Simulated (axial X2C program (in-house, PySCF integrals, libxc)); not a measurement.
# MtMg: bond curves in the non-relativistic limit (speed of light times 100)

What are the state, bond length, wavenumber and bond energy of MtMg?

Computed with an in-house X2C program for linear molecules on PySCF integrals. Level: all-electron X2C, Mt dyall-v2z, Mg dyall-v2z.

All values are calculated.

## Step 1: Set-up

Contents of task.json:

```json
{"zs": [109, 12], "q": 0, "bas": ["dyall-v2z", "dyall-v2z"], "levels": ["PBE0", "HF", "PBEsol", "r2SCAN0"], "cc": false, "r0": 2.68, "npts": 10, "nst": 2, "ntry": 6, "opt": {"cfac": 100}}
```

Keys: zs atomic numbers; q charge; bas basis sets; levels methods (HF also brings MP2); cc coupled cluster on or off; r0 starting distance in Å; npts points asked for on the curve; nst determinants followed; ntry starts of the search; cfac factor on the speed of light (100 gives the non-relativistic limit).

On the command line:

```bash
$ python so2c.py task.json out
```

The Hamiltonian is the X2C one with the speed of light multiplied by 100, which is the non-relativistic limit. Basis: Mt dyall-v2z contracted to [11s10p9d6f], Mg dyall-v2z contracted to [7s6p3d]; Gaussian nuclei, density fitting. Masses: Mt 278.000 u, Mg 23.985 u.

Notation: σ, π±, δ± give the projection m of an orbital's angular momentum (0, ±1, ±2), α and β its spin, Λ and M_S the sums; ω is the projection of a spinor's total angular momentum and Ω the sum. Logs are in hartree.

The results follow Hamiltonian by Hamiltonian and level by level.

## Step 2: Which state to follow

PBE0 moves the distance from 2.680 Å to 2.555 Å and compares determinants there.

Spin-free determinants:

| ΔE (eV) | state | open shells |
| --- | --- | --- |
| 0.00 | M_S = 1/2, Λ = 0 | beyond closed shells: σα |
| 0.07 | M_S = 1/2, Λ = 2 | beyond closed shells: δ+α, δ+β, δ-α |
| 0.44 | M_S = 1/2, Λ = 1 | beyond closed shells: π+α, π+β, π-α |
| 1.52 | M_S = 3/2, Λ = 2 | beyond closed shells: 2 × σα, δ+α, δ+β, δ-α |
| 1.87 | M_S = 1/2, Λ = 2 | beyond closed shells: 2 × σα, δ+α, δ+β, δ-β |
| 2.06 | M_S = 3/2, Λ = 1 | beyond closed shells: 2 × σα, π+α, π+β, π-α |

## Step 3: PBE0, non-rel.

State followed: M_S = 1/2, Λ = 0 (beyond closed shells: σα). The scan is laid around 2.555 Å, a first estimate of the minimum, and this SCF restarts from the orbitals of the search.

Output at 2.555 Å:

```text
spin-free X2C-1e  PBE0
basis functions 168  fitting functions 1090  grid points 5082
iter        total energy     max residual
   1     -38587.919881897     7.98e-06
   2     -38587.919881903     1.30e-05
   3     -38587.919881909     3.32e-06
   4     -38587.919881913     3.57e-06
   5     -38587.919881915     4.00e-07
converged
one-electron -53495.12272778  Coulomb 15228.48594497  exact exchange -146.52024575  xc functional -445.66844704  nuclear repulsion 270.90559369
```

Along the bond, energies from the lowest point:

```tsv
R (Å)	E (eV)	μ (D)	HOMO (eV)	LUMO (eV)	iterations
2.223	0.4525	1.25	-4.99	-2.97	12
2.325	0.1799	1.24	-4.98	-2.92	12
2.402	0.0680	1.23	-4.98	-2.89	12
2.478	0.0127	1.23	-4.98	-2.85	12
2.555	0.0000	1.24	-4.98	-2.82	5
2.644	0.0207	1.24	-4.98	-2.78	12
2.734	0.0691	1.25	-4.98	-2.74	12
2.849	0.1542	1.25	-4.98	-2.69	12
2.989	0.2744	1.25	-4.98	-2.64	12
3.194	0.4499	1.21	-4.99	-2.57	12
```

Dipoles are positive if Mg is the positive end.

Outer orbitals at the reference distance:

```json
{"symmetry": "σα", "occupied": "yes", "ε (eV)": "-7.05", "atomic character": "69% Mt d, 25% Mg s, 3% Mt s"}
{"symmetry": "σβ", "occupied": "yes", "ε (eV)": "-6.11", "atomic character": "49% Mg s, 36% Mt d, 8% Mt s"}
{"symmetry": "π+α", "occupied": "yes", "ε (eV)": "-5.82", "atomic character": "94% Mt d, 4% Mg p"}
{"symmetry": "π-α", "occupied": "yes", "ε (eV)": "-5.82", "atomic character": "94% Mt d, 4% Mg p"}
{"symmetry": "π-β", "occupied": "yes", "ε (eV)": "-5.67", "atomic character": "94% Mt d, 4% Mg p"}
{"symmetry": "π+β", "occupied": "yes", "ε (eV)": "-5.67", "atomic character": "94% Mt d, 4% Mg p"}
{"symmetry": "δ+α", "occupied": "yes", "ε (eV)": "-5.30", "atomic character": "100% Mt d"}
{"symmetry": "δ-α", "occupied": "yes", "ε (eV)": "-5.30", "atomic character": "100% Mt d"}
{"symmetry": "σα", "occupied": "yes", "ε (eV)": "-5.26", "atomic character": "54% Mg s, 26% Mt d, 7% Mt p"}
{"symmetry": "δ-β", "occupied": "yes", "ε (eV)": "-4.98", "atomic character": "100% Mt d"}
{"symmetry": "δ+β", "occupied": "yes", "ε (eV)": "-4.98", "atomic character": "100% Mt d"}
{"symmetry": "σβ", "occupied": "no", "ε (eV)": "-2.82", "atomic character": "54% Mt d, 30% Mg s, 6% Mg p"}
{"symmetry": "σα", "occupied": "no", "ε (eV)": "-1.62", "atomic character": "64% Mg p, 29% Mt s, 4% Mt p"}
{"symmetry": "σβ", "occupied": "no", "ε (eV)": "-1.19", "atomic character": "58% Mg p, 28% Mt s, 9% Mt p"}
{"symmetry": "π-α", "occupied": "no", "ε (eV)": "-0.84", "atomic character": "81% Mg p, 14% Mt p, 4% Mt d"}
```

PBE0 fields in the half plane through the axis: z from -2.4 to 4.8 Å across, distance from the axis 0.15 to 2.25 Å upwards; Mt lies at z = 0 and Mg at z = 2.555 Å; the ELF is damped to zero where the density is low.

log10 density (e/bohr³). Ten even steps from '0' (-4.62 ) to '9' (2.15 ):
```
0011122222222222222221111
0112222333333222222222211
1122333333333333333322221
1123334444443333333333221
1223445555544444443333222
1233455666554444444433322
1233456777655445665433322
1234456898655446776443332
```

ELF. Ten even steps from '0' (0.00 ) to '9' (1.00 ):
```
0000000000000124677764100
0000000000001246789998520
0000011111112357899999862
0000122222222466668999985
0001234444433452001599997
0001246666643410110169998
0001256343643303784029999
0001254767443207768118999
```

Re = 2.547 Å, ωe = 253.1 cm⁻¹, ωexe = 1.56 cm⁻¹, Be = 0.1177 cm⁻¹, De = 1.10 eV, μ = 1.24 D.

## Step 4: HF, non-rel.

The SCF at the reference distance of 2.555 Å:

```text
spin-free X2C-1e  HF
basis functions 168  fitting functions 1090  grid points 5082
iter        total energy     max residual
   1     -38581.812172135     4.96e-01
   2     -38581.845809039     8.18e-03
   3     -38581.849314451     5.03e-03
   4     -38581.850861805     4.72e-03
   5     -38581.851822753     3.45e-03
   6     -38581.853029592     1.29e-03
   7     -38581.853239163     6.04e-04
   8     -38581.853273954     2.54e-04
   9     -38581.853287135     1.45e-04
  10     -38581.853291242     1.20e-04
  11     -38581.853293956     8.21e-05
  12     -38581.853296666     3.00e-05
  13     -38581.853297171     1.02e-05
  14     -38581.853297198     3.56e-06
  15     -38581.853297199     1.36e-06
converged
one-electron -53494.93106581  Coulomb 15228.46988639  exact exchange -586.29771147  xc functional 0.00000000  nuclear repulsion 270.90559369
```

No constants are quoted: too few points lie around the minimum for a second fit to confirm the first.

## Step 5: PBEsol, non-rel.

Output at 2.555 Å:

```text
spin-free X2C-1e  PBEsol
basis functions 168  fitting functions 1090  grid points 5082
iter        total energy     max residual
   1     -38580.627951948     3.90e-01
   2     -38580.634106988     8.23e-03
   3     -38580.606802346     3.00e-02
   4     -38580.629601062     1.22e-02
   5     -38580.635811630     2.36e-03
   6     -38580.636063504     7.10e-04
   7     -38580.636083067     8.32e-05
   8     -38580.636083378     2.42e-05
   9     -38580.636083383     1.68e-05
  10     -38580.636083394     3.71e-06
  11     -38580.636083395     3.86e-07
converged
one-electron -53492.35067994  Coulomb 15225.58725074  exact exchange 0.00000000  xc functional -584.77824789  nuclear repulsion 270.90559369
```

Re = 2.498 Å, ωe = 291.2 cm⁻¹, ωexe = 1.42 cm⁻¹, Be = 0.1223 cm⁻¹, De = 1.65 eV, μ = 1.59 D.

## Step 6: r2SCAN0, non-rel.

The SCF at the reference distance of 2.555 Å:

```text
spin-free X2C-1e  r2SCAN0
basis functions 168  fitting functions 1090  grid points 5082
iter        total energy     max residual
   1     -38588.415132322     8.46e-02
   2     -38588.418822555     2.58e-03
   3     -38588.418313165     5.67e-03
   4     -38588.419093779     1.63e-03
   5     -38588.419135371     2.83e-04
   6     -38588.419148046     1.70e-04
   7     -38588.419155423     6.02e-05
   8     -38588.419156442     2.96e-05
   9     -38588.419156530     1.27e-05
  10     -38588.419156549     6.35e-06
  11     -38588.419156554     1.86e-06
  12     -38588.419156555     9.41e-07
converged
one-electron -53495.41658616  Coulomb 15228.81841315  exact exchange -146.53364003  xc functional -446.19293721  nuclear repulsion 270.90559369
```

Re = 2.534 Å, ωe = 258.0 cm⁻¹, ωexe = 1.42 cm⁻¹, Be = 0.1189 cm⁻¹, De = 1.15 eV, μ = 1.19 D.

## Step 7: Correlated methods, non-rel.

Correlated methods: 11 electrons correlated (frozen shells, counted by type: Mt 6 s, 5 p, 3 d, 2 f; Mg 2 s, 1 p), 183 virtual spinors in MP2.

MP2: Re = 2.605 Å, ωe = 213.6 cm⁻¹, Be = 0.1125 cm⁻¹, De = 0.712 eV.

## Step 8: A higher determinant, non-rel.

State: M_S = 1/2, Λ = 2 (beyond closed shells: δ+α, δ+β, δ-α).

Output at the reference distance:

```text
spin-free X2C-1e  PBE0
basis functions 168  fitting functions 1090  grid points 5082
iter        total energy     max residual
   1     -38587.917342602     2.07e-06
   2     -38587.917342602     1.45e-06
converged
one-electron -53490.73115632  Coulomb 15224.05243610  exact exchange -146.51449702  xc functional -445.62971905  nuclear repulsion 270.90559369
```

```tsv
R (Å)	E above the lowest PBE0 point (eV)
2.223	0.593
2.325	0.293
2.402	0.164
2.478	0.094
2.555	0.069
2.644	0.078
2.734	0.118
2.849	0.197
2.989	0.313
```

Re = 2.575 Å, ωe = 247.6 cm⁻¹, ωexe = 1.4 cm⁻¹, Be = 0.1152 cm⁻¹, μ = -0.17 D. Te = 0.07 eV.

## Step 9: The non-rel. curves together

Energy (eV) from each level's lowest point:

```tsv
R (Å)	PBE0	HF	MP2	PBEsol	r2SCAN0
2.223	0.453	1.020	0.435	0.387	0.417
2.325	0.180	0.618	0.213	0.131	0.159
2.402	0.068	0.408	0.100	0.036	0.056
2.478	0.013	0.258	0.033	0.000	0.007
2.555	0.000	0.152	0.002	0.010	0.000
2.644	0.021	0.072	0.000	0.059	0.026
2.734	0.069	0.026	0.023	0.138	0.081
2.849	0.154	0.000	0.074	0.265	0.173
2.989	0.274	0.000	0.154	0.437	0.302
3.194	0.450	0.029	0.272	0.686	0.488
```

Time for the job: 1.9 min (1 thread, shared host).

## Step 10: Constants

Lowest determinant found, non-rel.: M_S = 1/2, Λ = 0 (beyond closed shells: σα).

```
Hamiltonian    level  Re (Å)  ωe (cm⁻¹)  De (eV)  μ (D)
   non-rel.     PBE0   2.547      253.1     1.10   1.24
   non-rel.      MP2   2.605      213.6    0.712    n/a
   non-rel.   PBEsol   2.498      291.2     1.65   1.59
   non-rel.  r2SCAN0   2.534      258.0     1.15   1.19
```

Dipoles are positive if Mg is the positive end. No constants: non-rel. HF (too few points lie around the minimum for a second fit to confirm the first).

Time per point (s) on 1 thread, shared host (non-rel. runs); the times are rough: PBE0 0.82, MP2 0.75, PBEsol 0.4, r2SCAN0 1.3.

Bond lengths run from 2.498 Å (non-rel. PBEsol) to 2.605 Å (non-rel. MP2).

De refers to Mt + Mg. Each curve is one determinant whose occupation by symmetry is held fixed; it was picked as the lowest of a PBE0 search that is not exhaustive. Dissociation energies refer to the lowest single-determinant-based atoms at the same level and basis. The meta-GGAs lack a current-density term, which matters for open shells with orbital currents, atoms included. At some level an empty orbital lies below a filled one. The spin-free determinant is spin-contaminated at some levels, which hurts MP2 most. These are model numbers, with the speed of light changed.

Time and hardware: 7 timed runs behind this (inputs of 2 atoms) needed 4 to 53 s of wall time each (median 7.5 s), on one thread (processor not recorded).
